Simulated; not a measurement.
# Ta3SiO4: from a guess to a relaxed structure, part 3 of 3

The task: take a trial cell of Ta3SiO4 to zero force and stress.

DFT PBE, scalar-relativistic, plane waves, PAW. The steps go on from the part before.

### 5 Final relaxation

The end of the coarse run is made exact in the group found at a tolerance of 0.06 Å and reduced to its primitive cell. The moments had died out, so spin is switched off.

The input, input.yaml:

```yaml
crystal:
  lattice:
    - [4.5153915109, 0.0, 0.0]
    - [0.0, 4.5153915109, 0.0]
    - [0.0, 0.0, 4.5153915109]
  atoms:
    - { symbol: Ta, position: [0.0, 0.5, 0.5] }
    - { symbol: Ta, position: [0.5, 0.0, 0.5] }
    - { symbol: Ta, position: [0.5, 0.5, 0.0] }
    - { symbol: Si, position: [0.0, 0.0, 0.0] }
    - { symbol: O, position: [0.5, 0.0, 0.0] }
    - { symbol: O, position: [0.0, 0.5, 0.0] }
    - { symbol: O, position: [0.0, 0.0, 0.5] }
    - { symbol: O, position: [0.5, 0.5, 0.5] }
basis:
  ecutwfc: 420
kpoints:
  mp_grid: { grid: [8, 8, 8] }
hamiltonian:
  xc: pbe
scf:
  occupations: { method: gaussian, width: 0.1 }
output:
  forces: true
  stress: true
  eigenvalues: true
relax:
  adjacent_minimum: "off"
  f_tol: 0.01
  max_steps: 80
  cell: { stress_tol: 0.05 }
```

On the command line:

```sh
dft run input.yaml --threads 1 --pin off --max-ram 2048MiB --backend cpu --events-out ev --progress --plain --runs-dir out
```

The program printed:

```text
Warning: RAYON_NUM_THREADS=1 ignored (pool sized by the plan → 1); use --threads N
Engine: dft, aarch64-unknown-linux-gnu
Pseudopotentials: kind: paw
Pseudopotential: Ta, paw, valence charge 13, recommended cutoff 420 eV (normal), Ta.paw
Pseudopotential: Si, paw, valence charge 4, recommended cutoff 420 eV (normal), Si.paw
Pseudopotential: O, paw, valence charge 6, recommended cutoff 420 eV (normal), O.paw
Functional definition: PBE
  parameter kappa = 0.804
  parameter beta = 0.06672455060314922
  exchange = pbe_x(kappa = kappa, mu = beta*pi^2/3)
  correlation = pbe_c(beta = beta)
Crystal: 8 atoms, lattice volume = 92.063 Å³
Basis set: ecut = 420 eV, 1791 PW (Γ), exchange–correlation on 64×64×64 points (8 copies of the dense FFT grid, shifted against one another)
Bands: 42, of which v1, the nominal top of the filled ones, is band 34 counted from 1 (33 counted from 0)
Symmetry: 48 space group operations
Space group: Pm-3m (ITA 221), of the structure as read, at distance tolerance 4.5e-5 Å
k-points: 35 of 512
Non-local potential: Ta, projectors of the file, l = 0: 3, l = 1: 2, l = 2: 2, l = 3: 1
Non-local potential: Si, projectors of the file, l = 0: 2, l = 1: 2, l = 2: 2
Non-local potential: O, projectors of the file, l = 0: 2, l = 1: 2, l = 2: 1
PAW form: soft (Blöchl's): semilocal exchange-correlation on the pseudo side does not see the compensation charge
PAW one-centre angular grid: Ta, 590 points (default); XC on 64 Gauss nodes
PAW one-centre angular grid: Si, 110 points (default); XC on 64 Gauss nodes
PAW one-centre angular grid: O, 110 points (default); XC on 64 Gauss nodes
Initial density: superposition of atomic densities (neutral atoms: chi_scale 0, normalization atom), corrected by the library's trained network
Initial wavefunctions: pseudopotential atomic-orbital guess
Functional: x = pbe(κ = 0.804, μ = 0.2195149727645171), c = pbe(β = 0.06672455060314922)
SCF iter   1: F=—  HF=-32697.771886 eV  |F-HF|=—  |Δ(HF+E_count)|=         —  Δρ=1.07e-2  dr2=2.34e-1  ethr=1.77e-3  ⟨swp⟩=5.3  Hψ=5769  notcnv=0
preconditioner: auto → Kerker (q_TF=auto, 2.588 Å⁻¹)  [metal: Δε(μ)=0.012 eV  Ē_g=10.275 eV  σ=0.100 eV  W_gap=0.07  n_scr=26 (ndim 8)  ℏωp=25.4 eV  f_vac=0.000  D(μ)=5.60/eV (n_scr^D=56)]
SCF iter   2: F=—  HF=-32697.745326 eV  |F-HF|=—  |Δ(HF+E_count)|=   2.66e-2  Δρ=5.91e-3  dr2=9.27e-2  ethr=3.49e-4  ⟨swp⟩=1.1  Hψ=1755  notcnv=0
SCF iter   3: F=—  HF=-32697.727182 eV  |F-HF|=—  |Δ(HF+E_count)|=   1.81e-2  Δρ=1.18e-3  dr2=2.28e-3  ethr=1.38e-4  ⟨swp⟩=2.0  Hψ=1618  notcnv=0
SCF iter   4: F=—  HF=-32697.726786 eV  |F-HF|=—  |Δ(HF+E_count)|=   3.96e-4  Δρ=4.18e-4  dr2=1.15e-4  ethr=3.40e-6  ⟨swp⟩=2.1  Hψ=1985  notcnv=0
SCF iter   5: F=—  HF=-32697.726769 eV  |F-HF|=—  |Δ(HF+E_count)|=   1.68e-5  Δρ=6.94e-5  dr2=5.03e-6  ethr=1.72e-7  ⟨swp⟩=2.0  Hψ=2102  notcnv=0
SCF iter   6: F=—  HF=-32697.725380 eV  |F-HF|=—  |Δ(HF+E_count)|=   1.39e-3  Δρ=3.15e-5  dr2=5.24e-7  ethr=7.50e-9  ⟨swp⟩=2.0  Hψ=2662  notcnv=0  defer=25
SCF iter   7: F=-32697.725380 eV  HF=-32697.725380 eV  |F-HF|=4.11e-9  |Δ(HF+E_count)|=   8.52e-8  Δρ=5.81e-6  dr2=2.10e-8  ethr=1.49e-10  ⟨swp⟩=9.4  Hψ=5726  notcnv=0
SCF 1 converged in 7 iterations: F = -32697.725380 eV  dr2 = 2.10e-8
relax step   1: F+E_penalty+E_count = -32697.72537985 eV  Δ(F+E_penalty+E_count) = +0.000e0 eV  max|allowed force component| = 2.316e-29 eV/Å  Δτ_max = 0.0000 Å  P = -1.694 GPa  Ω = 92.063 Å³  (7 SCF iters, dr2 threshold 1.00e-7 eV, accepted)
Crystal: 8 atoms, lattice volume = 91.188 Å³
Initial density: handed on by an earlier stage of this run
Initial wavefunctions: those handed on with the density
iter 1 solved again at ethr=1.49e-6 eV; its pass at ethr=3.10e-3 eV (dr2=1.00e-3 eV) is discarded
SCF iter   1: F=—  HF=-32697.734139 eV  |F-HF|=—  |Δ(HF+E_count)|=         —  Δρ=8.80e-4  dr2=9.91e-4  ethr=1.49e-6  ⟨swp⟩=2.1  Hψ=6927  notcnv=0
preconditioner: auto → Kerker (q_TF=auto, 2.592 Å⁻¹)  [metal: Δε(μ)=0.014 eV  Ē_g=10.300 eV  σ=0.100 eV  W_gap=0.08  n_scr=26 (ndim 8)  ℏωp=25.5 eV  f_vac=0.000  D(μ)=5.19/eV (n_scr^D=56)]
SCF iter   2: F=—  HF=-32697.734011 eV  |F-HF|=—  |Δ(HF+E_count)|=   1.28e-4  Δρ=4.94e-4  dr2=3.23e-4  ethr=1.48e-6  ⟨swp⟩=1.3  Hψ=1486  notcnv=0
SCF iter   3: F=—  HF=-32697.732568 eV  |F-HF|=—  |Δ(HF+E_count)|=   1.44e-3  Δρ=7.20e-5  dr2=5.75e-6  ethr=4.83e-7  ⟨swp⟩=2.5  Hψ=2275  notcnv=0
iter 4 did not close the SCF: its close was put off for the readings that it lacked (scf_convergence_deferred on its scf_iter line)
SCF iter   4: F=-32697.732567 eV  HF=-32697.732567 eV  |F-HF|=8.67e-8  |Δ(HF+E_count)|=   5.24e-7  Δρ=2.53e-5  dr2=3.00e-7  ethr=8.58e-9  ⟨swp⟩=2.0  Hψ=2034  notcnv=0
iter 5 did not close the SCF: its close was put off for the readings that it lacked (scf_convergence_deferred on its scf_iter line)
SCF iter   5: F=-32697.732567 eV  HF=-32697.732567 eV  |F-HF|=2.88e-9  |Δ(HF+E_count)|=   3.23e-8  Δρ=4.39e-6  dr2=1.11e-8  ethr=4.48e-10  ⟨swp⟩=2.0  Hψ=2129  notcnv=0
SCF iter   6: F=-32697.732567 eV  HF=-32697.732567 eV  |F-HF|=1.46e-10  |Δ(HF+E_count)|=   1.99e-9  Δρ=1.08e-6  dr2=8.48e-10  ethr=1.66e-11  ⟨swp⟩=1.9  Hψ=4187  notcnv=0
SCF 2 converged in 6 iterations: F = -32697.732567 eV  dr2 = 8.48e-10
relax step   2: F+E_penalty+E_count = -32697.73256713 eV  Δ(F+E_penalty+E_count) = -7.187e-3 eV  max|allowed force component| = 1.439e-29 eV/Å  Δτ_max = 0.0000 Å  P = +0.183 GPa  Ω = 91.188 Å³  energy of the carried Pulay correction = +3.013e-3 eV  (6 SCF iters, dr2 threshold 8.00e-7 eV, accepted)
Crystal: 8 atoms, lattice volume = 91.273 Å³
iter 1 solved again at ethr=1.76e-8 eV; its pass at ethr=3.10e-3 eV (dr2=1.18e-5 eV) is discarded
SCF iter   1: F=—  HF=-32697.733698 eV  |F-HF|=—  |Δ(HF+E_count)|=         —  Δρ=8.59e-5  dr2=1.17e-5  ethr=1.76e-8  ⟨swp⟩=2.0  Hψ=6807  notcnv=0
preconditioner: auto → Kerker (q_TF=auto, 2.591 Å⁻¹)  [metal: Δε(μ)=0.008 eV  Ē_g=10.299 eV  σ=0.100 eV  W_gap=0.04  n_scr=26 (ndim 8)  ℏωp=25.5 eV  f_vac=0.000  D(μ)=5.18/eV (n_scr^D=56)]
SCF iter   2: F=—  HF=-32697.732323 eV  |F-HF|=—  |Δ(HF+E_count)|=   1.38e-3  Δρ=5.08e-5  dr2=2.82e-6  ethr=1.74e-8  ⟨swp⟩=2.0  Hψ=2550  notcnv=0
SCF iter   3: F=—  HF=-32697.732322 eV  |F-HF|=—  |Δ(HF+E_count)|=   5.27e-7  Δρ=1.55e-5  dr2=2.61e-7  ethr=4.20e-9  ⟨swp⟩=2.0  Hψ=2005  notcnv=0
iter 4 did not close the SCF: its close was put off for the readings that it lacked (scf_convergence_deferred on its scf_iter line)
SCF iter   4: F=-32697.732322 eV  HF=-32697.732322 eV  |F-HF|=9.38e-9  |Δ(HF+E_count)|=   4.31e-8  Δρ=5.84e-6  dr2=2.44e-8  ethr=3.90e-10  ⟨swp⟩=2.0  Hψ=1922  notcnv=0
iter 5 did not close the SCF: its close was put off for the readings that it lacked (scf_convergence_deferred on its scf_iter line)
SCF iter   5: F=-32697.732322 eV  HF=-32697.732322 eV  |F-HF|=2.51e-10  |Δ(HF+E_count)|=   3.30e-9  Δρ=1.58e-6  dr2=1.39e-9  ethr=3.64e-11  ⟨swp⟩=2.3  Hψ=2021  notcnv=0
SCF iter   6: F=-32697.732322 eV  HF=-32697.732322 eV  |F-HF|=2.55e-11  |Δ(HF+E_count)|=  3.57e-10  Δρ=2.85e-7  dr2=5.98e-11  ethr=2.07e-12  ⟨swp⟩=1.3  Hψ=3809  notcnv=0
SCF 3 converged in 6 iterations: F = -32697.732322 eV  dr2 = 5.98e-11
relax step   3: F+E_penalty+E_count = -32697.73232212 eV  Δ(F+E_penalty+E_count) = +2.450e-4 eV  max|allowed force component| = 1.058e-29 eV/Å  Δτ_max = 0.0000 Å  P = -0.003 GPa  Ω = 91.273 Å³  energy of the carried Pulay correction = +2.721e-3 eV  (6 SCF iters, dr2 threshold 8.37e-8 eV, accepted)
Initial wavefunctions: pseudopotential atomic-orbital guess (no wavefunctions were taken with the density)
iter 1 solved again at ethr=1.75e-7 eV; its pass at ethr=3.10e-3 eV (dr2=1.17e-4 eV) is discarded
SCF iter   1: F=—  HF=-32697.731042 eV  |F-HF|=—  |Δ(HF+E_count)|=         —  Δρ=6.61e-5  dr2=6.61e-7  ethr=1.75e-7  ⟨swp⟩=3.2  Hψ=9406  notcnv=0
preconditioner: auto → Kerker (q_TF=auto, 2.591 Å⁻¹)  [metal: Δε(μ)=0.007 eV  Ē_g=10.298 eV  σ=0.100 eV  W_gap=0.04  n_scr=26 (ndim 8)  ℏωp=25.5 eV  f_vac=0.000  D(μ)=5.18/eV (n_scr^D=56)]
SCF iter   2: F=—  HF=-32697.729669 eV  |F-HF|=—  |Δ(HF+E_count)|=   1.37e-3  Δρ=3.65e-5  dr2=1.82e-7  ethr=9.86e-10  ⟨swp⟩=2.7  Hψ=2799  notcnv=0
SCF iter   3: F=—  HF=-32697.729669 eV  |F-HF|=—  |Δ(HF+E_count)|=   2.51e-7  Δρ=1.04e-5  dr2=3.25e-8  ethr=2.71e-10  ⟨swp⟩=2.0  Hψ=2225  notcnv=0
SCF iter   4: F=—  HF=-32697.729669 eV  |F-HF|=—  |Δ(HF+E_count)|=   1.69e-8  Δρ=2.50e-6  dr2=1.54e-9  ethr=4.85e-11  ⟨swp⟩=2.0  Hψ=1811  notcnv=0
iter 5 did not close the SCF: its close was put off for the readings that it lacked (scf_convergence_deferred on its scf_iter line)
SCF iter   5: F=-32697.729669 eV  HF=-32697.729669 eV  |F-HF|=3.27e-11  |Δ(HF+E_count)|=   1.08e-9  Δρ=2.83e-7  dr2=2.41e-11  ethr=2.29e-12  ⟨swp⟩=2.0  Hψ=1937  notcnv=0
SCF iter   6: F=-32697.729669 eV  HF=-32697.729669 eV  |F-HF|=3.64e-12  |Δ(HF+E_count)|=  2.91e-11  Δρ=6.60e-8  dr2=3.30e-12  ethr=1.00e-12  ⟨swp⟩=3.4  Hψ=4874  notcnv=0
SCF 4 converged in 6 iterations: F = -32697.729669 eV  dr2 = 3.30e-12
relax step   4: F+E_penalty+E_count = -32697.72966895 eV  Δ(F+E_penalty+E_count) = +2.653e-3 eV  max|allowed force component| = 6.360e-30 eV/Å  Δτ_max = 0.0000 Å  P = -0.054 GPa  Ω = 91.273 Å³  stress off target by 5.41e-2 GPa  SCF on the basis re-selected at this cell (its energy is not comparable with the rows above)  (6 SCF iters)
basis re-selected at this cell: Δ(F+E_penalty+E_count) = +2.653e-3 eV, ΔP = -0.051 GPa vs the last step (what re-selecting the basis moved, of the pressure what is left beyond the Pulay correction that the steps carried, after the strain that the cell walked since its last selection, with what the two solves' SCF thresholds leave and, on support functions, any second-order correction that the steps lacked; it is no measure of the basis error at this ecutwfc). This SCF's stress stands 5.41e-2 GPa from its target on what of the cell is left free (relax.cell.stress_tol is 5.00e-2 GPa) and its largest allowed force component is 6.36e-30 eV/Å (relax.f_tol is 1.00e-2 eV/Å): not within both, so this SCF does not close the relaxation
Crystal: 8 atoms, lattice volume = 91.248 Å³
iter 1 solved again at ethr=9.82e-10 eV; its pass at ethr=3.10e-3 eV (dr2=6.58e-7 eV) is discarded
SCF iter   1: F=—  HF=-32697.731131 eV  |F-HF|=—  |Δ(HF+E_count)|=         —  Δρ=3.55e-5  dr2=5.87e-7  ethr=9.82e-10  ⟨swp⟩=2.5  Hψ=6831  notcnv=0
preconditioner: auto → Kerker (q_TF=auto, 2.591 Å⁻¹)  [metal: Δε(μ)=0.007 eV  Ē_g=10.300 eV  σ=0.100 eV  W_gap=0.04  n_scr=26 (ndim 8)  ℏωp=25.5 eV  f_vac=0.000  D(μ)=5.18/eV (n_scr^D=56)]
SCF iter   2: F=—  HF=-32697.729758 eV  |F-HF|=—  |Δ(HF+E_count)|=   1.37e-3  Δρ=1.69e-5  dr2=4.76e-7  ethr=8.76e-10  ⟨swp⟩=2.8  Hψ=2821  notcnv=0
SCF iter   3: F=—  HF=-32697.729758 eV  |F-HF|=—  |Δ(HF+E_count)|=   6.43e-8  Δρ=8.45e-6  dr2=1.17e-7  ethr=7.11e-10  ⟨swp⟩=1.5  Hψ=1502  notcnv=0
iter 4 did not close the SCF: its close was put off for the readings that it lacked (scf_convergence_deferred on its scf_iter line)
SCF iter   4: F=-32697.729758 eV  HF=-32697.729758 eV  |F-HF|=6.69e-10  |Δ(HF+E_count)|=   2.48e-8  Δρ=1.04e-6  dr2=1.19e-9  ethr=1.75e-10  ⟨swp⟩=2.0  Hψ=1698  notcnv=0
iter 5 did not close the SCF: its close was put off for the readings that it lacked (scf_convergence_deferred on its scf_iter line)
SCF iter   5: F=-32697.729758 eV  HF=-32697.729758 eV  |F-HF|=7.28e-12  |Δ(HF+E_count)|=  5.82e-11  Δρ=3.11e-7  dr2=3.68e-11  ethr=1.78e-12  ⟨swp⟩=2.0  Hψ=2109  notcnv=0
SCF iter   6: F=-32697.729758 eV  HF=-32697.729758 eV  |F-HF|=2.55e-11  |Δ(HF+E_count)|=  4.73e-11  Δρ=8.97e-8  dr2=5.05e-12  ethr=1.00e-12  ⟨swp⟩=2.0  Hψ=3485  notcnv=0
SCF 5 converged in 6 iterations: F = -32697.729758 eV  dr2 = 5.05e-12
relax step   5: F+E_penalty+E_count = -32697.72975832 eV  Δ(F+E_penalty+E_count) = -8.937e-5 eV  max|allowed force component| = 6.303e-30 eV/Å  Δτ_max = 0.0000 Å  P = -0.001 GPa  Ω = 91.248 Å³  energy of the carried Pulay correction = +8.516e-5 eV  (6 SCF iters, dr2 threshold 7.31e-9 eV, accepted)
iter 1 solved again at ethr=1.72e-7 eV; its pass at ethr=3.10e-3 eV (dr2=1.15e-4 eV) is discarded
SCF iter   1: F=—  HF=-32697.731131 eV  |F-HF|=—  |Δ(HF+E_count)|=         —  Δρ=2.27e-5  dr2=3.26e-7  ethr=1.72e-7  ⟨swp⟩=3.2  Hψ=9406  notcnv=0
preconditioner: auto → Kerker (q_TF=auto, 2.591 Å⁻¹)  [metal: Δε(μ)=0.007 eV  Ē_g=10.300 eV  σ=0.100 eV  W_gap=0.04  n_scr=26 (ndim 8)  ℏωp=25.5 eV  f_vac=0.000  D(μ)=5.17/eV (n_scr^D=56)]
SCF iter   2: F=—  HF=-32697.729758 eV  |F-HF|=—  |Δ(HF+E_count)|=   1.37e-3  Δρ=1.13e-5  dr2=8.50e-8  ethr=4.87e-10  ⟨swp⟩=3.0  Hψ=3042  notcnv=0
SCF iter   3: F=—  HF=-32697.729758 eV  |F-HF|=—  |Δ(HF+E_count)|=   1.16e-9  Δρ=7.04e-6  dr2=3.12e-8  ethr=1.27e-10  ⟨swp⟩=1.0  Hψ=1470  notcnv=0
SCF iter   4: F=—  HF=-32697.729758 eV  |F-HF|=—  |Δ(HF+E_count)|=   3.06e-9  Δρ=4.18e-6  dr2=1.07e-8  ethr=4.66e-11  ⟨swp⟩=1.0  Hψ=1470  notcnv=0
SCF iter   5: F=—  HF=-32697.729758 eV  |F-HF|=—  |Δ(HF+E_count)|=   1.23e-9  Δρ=3.23e-6  dr2=6.51e-9  ethr=1.60e-11  ⟨swp⟩=1.0  Hψ=1470  notcnv=0
SCF iter   6: F=—  HF=-32697.729758 eV  |F-HF|=—  |Δ(HF+E_count)|=  7.39e-10  Δρ=2.48e-6  dr2=3.87e-9  ethr=9.71e-12  ⟨swp⟩=1.0  Hψ=1470  notcnv=0
SCF iter   7: F=—  HF=-32697.729758 eV  |F-HF|=—  |Δ(HF+E_count)|=  4.73e-10  Δρ=1.86e-6  dr2=2.20e-9  ethr=5.77e-12  ⟨swp⟩=1.0  Hψ=1470  notcnv=0
SCF iter   8: F=—  HF=-32697.729758 eV  |F-HF|=—  |Δ(HF+E_count)|=  2.44e-10  Δρ=1.37e-6  dr2=1.19e-9  ethr=3.28e-12  ⟨swp⟩=1.0  Hψ=1470  notcnv=0
SCF iter   9: F=—  HF=-32697.729758 eV  |F-HF|=—  |Δ(HF+E_count)|=  2.40e-10  Δρ=5.20e-7  dr2=1.72e-10  ethr=1.77e-12  ⟨swp⟩=1.2  Hψ=1500  notcnv=0
SCF iter  10: F=-32697.729758 eV  HF=-32697.729758 eV  |F-HF|=3.64e-12  |Δ(HF+E_count)|=  5.09e-11  Δρ=1.23e-8  dr2=1.31e-13  ethr=1.00e-12  ⟨swp⟩=4.0  Hψ=4690  notcnv=0
SCF 6 converged in 10 iterations: F = -32697.729758 eV  dr2 = 1.31e-13
relax step   6: F+E_penalty+E_count = -32697.72975832 eV  Δ(F+E_penalty+E_count) = +3.638e-12 eV  max|allowed force component| = 6.886e-30 eV/Å  Δτ_max = 0.0000 Å  P = -0.001 GPa  Ω = 91.248 Å³  stress off target by 1.36e-3 GPa  SCF on the basis re-selected at this cell (its energy is not comparable with the rows above)  (10 SCF iters)
basis re-selected at this cell: Δ(F+E_penalty+E_count) = +3.638e-12 eV, ΔP = -0.001 GPa vs the last step (what re-selecting the basis moved, of the pressure what is left beyond the Pulay correction that the steps carried, after the strain that the cell walked since its last selection, with what the two solves' SCF thresholds leave and, on support functions, any second-order correction that the steps lacked; it is no measure of the basis error at this ecutwfc). This SCF's stress stands 1.36e-3 GPa from its target on what of the cell is left free (relax.cell.stress_tol is 5.00e-2 GPa) and its largest allowed force component is 6.89e-30 eV/Å (relax.f_tol is 1.00e-2 eV/Å): within both
SCF converged after 10 iterations
Free energy (F): -32697.729758 eV
Harris-Foulkes:  -32697.729758 eV  (|F-HF|=3.64e-12)
Internal energy: -32697.703880 eV  (E = F + TS)
E sigma→0 (E₀):  -32697.716819 eV
Entropy (-TS):   -0.025879 eV (-3.235 meV/atom)
Fermi energy:    17.774395 eV
--- Per-component energies (eV) ---
  E_band       = -262.723436
  E_kinetic    = 1846.296736
  E_local      = -2953.180501  (includes V_loc(G=0)·N_el)
  E_nonlocal   = 260.490953
  E_hartree    = 1051.046798
  E_xc         = -1006.814913
  E_vxc        = -1037.320843  (∫ρ·V_xc dr)
  E_paw        = -26332.031618  (= ΣΔE_a)
  E_vpaw       = -481.113248  (= ΣTr[D̂ρ^β])
  E_aug_tail   = 0.009868  (compensation charges beyond the density's cutoff)
  E_ewald      = -5563.521201
  E_smearing   = -0.025879  (= −TS)
  E_closure    = -0.000000  (closes the sum)
  Σ components = -32697.729758   (vs F -32697.729758, Δ=0.00e0)
--- Forces (eV/Å), atoms counted from 1 ---
  atom   1  Ta     0.00000000    -0.00000000     0.00000000
  atom   2  Ta    -0.00000000     0.00000000     0.00000000
  atom   3  Ta    -0.00000000     0.00000000     0.00000000
  atom   4  Si    -0.00000000     0.00000000    -0.00000000
  atom   5  O     -0.00000000    -0.00000000     0.00000000
  atom   6  O      0.00000000    -0.00000000     0.00000000
  atom   7  O      0.00000000     0.00000000     0.00000000
  atom   8  O     -0.00000000     0.00000000     0.00000000
  max |Σ_I F_I| component: 1.62e-29 eV/Å
--- Stress (GPa, compression-positive) ---
       -0.001362       0.000000       0.000000
        0.000000      -0.001362      -0.000000
        0.000000      -0.000000      -0.001362
  P = ⅓ Tr σ = -0.0014 GPa (-0.014 kbar)
--- Band table (eV; the first three rows and the last of 35) ---
  k-point 0: bands = ["-51.8506", "-51.8110", "-51.8110", "-18.6020", "-18.6020", "-18.6020", "-18.3219", "-18.3219", "-18.3219", "-18.2062", "-18.2062", "-18.2062", "-4.9012", "-4.3058", "-3.6786", "-3.6786", "9.0512", "9.0512", "9.0512", "10.5678", "10.5678", "10.5678", "11.4168", "11.4168", "11.4168", "11.4822", "11.8036", "11.8036", "11.8036", "13.5698", "13.5698", "13.5698", "17.1265", "17.1951", "17.1951", "17.1951", "18.2955", "18.2955", "19.5969", "19.5969", "19.8119", "20.2725"]
  k-point 1: bands = ["-51.8493", "-51.8124", "-51.8111", "-18.5937", "-18.5937", "-18.5920", "-18.3261", "-18.3244", "-18.3244", "-18.2265", "-18.2121", "-18.2121", "-4.8411", "-4.2597", "-3.6833", "-3.6298", "8.8702", "9.0479", "9.0479", "10.2249", "10.4587", "10.4587", "10.8898", "11.0940", "11.3391", "11.3391", "11.7336", "11.7336", "12.4222", "13.6305", "13.9413", "13.9413", "17.0544", "17.3314", "17.3776", "17.3776", "18.3438", "18.7456", "19.5664", "19.6560", "20.1337", "20.3378"]
  k-point 2: bands = ["-51.8456", "-51.8161", "-51.8110", "-18.5719", "-18.5719", "-18.5619", "-18.3361", "-18.3326", "-18.3326", "-18.2816", "-18.2263", "-18.2263", "-4.6908", "-4.1397", "-3.7034", "-3.5091", "8.5334", "9.0414", "9.0414", "9.5911", "9.9605", "10.2102", "10.2102", "10.4060", "11.2463", "11.2463", "11.5746", "11.5746", "13.4154", "13.7953", "14.8259", "14.8259", "16.7063", "17.5259", "17.8098", "17.8098", "18.4750", "19.3284", "19.5566", "19.7614", "19.7614", "19.9652"]
  k-point 34: bands = ["-51.8240", "-51.8240", "-51.8240", "-18.8728", "-18.5856", "-18.5856", "-18.5856", "-18.2392", "-18.2392", "-18.1692", "-18.1692", "-18.1692", "-3.7371", "-3.1925", "-3.1925", "-3.1925", "5.5171", "7.3887", "7.3887", "7.3887", "9.3909", "9.3909", "9.3909", "9.5198", "9.5198", "9.5198", "11.3131", "11.3131", "17.3577", "17.3577", "17.3577", "17.7701", "18.3362", "18.3362", "18.3362", "18.6139", "19.1332", "19.1332", "19.1332", "19.3630", "19.3630", "20.7574"]
--- Relaxed structure (4 steps of the walk, 4 accepted, 2 SCFs on fresh bases) ---
  F+E_penalty+E_count = -32697.72975832 eV   max|allowed force component| = 6.886e-30 eV/Å   (the final SCF, on the basis selected at the relaxed cell)
  cell:  # Å, volume = 91.2482 Å³
    - [4.5020266839040515, -3.2098832406453924e-34, 4.49383653690355e-34]
    - [-3.2098832406453924e-34, 4.5020266839040515, 0.0]
    - [4.49383653690355e-34, 0.0, 4.5020266839040515]
  atoms:
    - { symbol: Ta, position: [-6.334710025620562e-38, 0.5, 0.5] }
    - { symbol: Ta, position: [0.5, 5.2066109805638074e-39, 0.5] }
    - { symbol: Ta, position: [0.5, 0.5, -9.198346063755976e-38] }
    - { symbol: Si, position: [-6.334710032086743e-38, -1.7355369890937574e-39, 7.462809070134131e-38] }
    - { symbol: O, position: [0.5, 1.9090906925644245e-38, -8.67768496406226e-39] }
    - { symbol: O, position: [-3.5491731511586306e-37, 0.5, -8.677684965685728e-39] }
    - { symbol: O, position: [-3.202065752676644e-37, -3.29752028478634e-38, 0.5] }
    - { symbol: O, position: [0.5, 0.5, 0.5] }
```

Wall time 84 s (1 thread of Arm Neoverse N1, shared host); peak memory 0.41 GiB.

The steps of the relaxation:

| step | energy from step 1 (eV/cell) | largest force component (eV/Å) | pressure (GPa) | volume (Å³) |
| --- | --- | --- | --- | --- |
| 1 | 0.0000 | 0.0000 | -1.69 | 92.06 |
| 2 | -0.0072 | 0.0000 | 0.18 | 91.19 |
| 3 | -0.0069 | 0.0000 | 0.00 | 91.27 |
| 4 | -0.0043 | 0.0000 | -0.05 | 91.27 |
| 5 | -0.0044 | 0.0000 | 0.00 | 91.25 |
| 6 | -0.0044 | 0.0000 | 0.00 | 91.25 |

Step 1 is the start. Steps 4, 6 each repeat the geometry before them on a plane-wave basis chosen anew, so the energy can jump there without any move.

|  | before | after | change |
| --- | --- | --- | --- |
| a (Å) | 4.515 | 4.502 | -0.3 % |
| b (Å) | 4.515 | 4.502 | -0.3 % |
| c (Å) | 4.515 | 4.502 | -0.3 % |
| volume (Å³/atom) | 11.51 | 11.41 | -0.9 % |
| shortest distance (Å) | 2.258 | 2.251 | -0.3 % |
| space group (0.01 Å) | Pm-3m | Pm-3m | same |

The run keeps the 48 symmetry operations of the start, so it could not have lowered the symmetry.

### 6 What came out

What follows sums up all 3 parts. Changes of volume or cell count from the first structure of part 1.

| quantity | value |
| --- | --- |
| symmetry at the end (tolerance 0.05 Å) | space group Pm-3m (No. 221) |
| conventional cell | a = 4.502 Å, b = 4.502 Å, c = 4.502 Å, α = 90.00°, β = 90.00°, γ = 90.00° |
| volume | 11.41 Å³/atom |
| energy over the elements (uncorrected; H, N, O, F and Cl as molecules) | -0.66 eV/atom |
| gap on the mesh | none (metal) |

In words: The space group Pm-3m (No. 221) is kept, and the volume per atom shrinks by 21.2 % from the first guess. It lies below the elements, which doesn't yet make it stable: competing phases were not computed in this session. No finished test with a distortion of lower symmetry is shown, so the end may be a saddle point. The runs treat Ta without spin-orbit coupling. Some metallic runs here have no spin polarisation while others do, so their energies compare only roughly. Other magnetic orders were not searched.
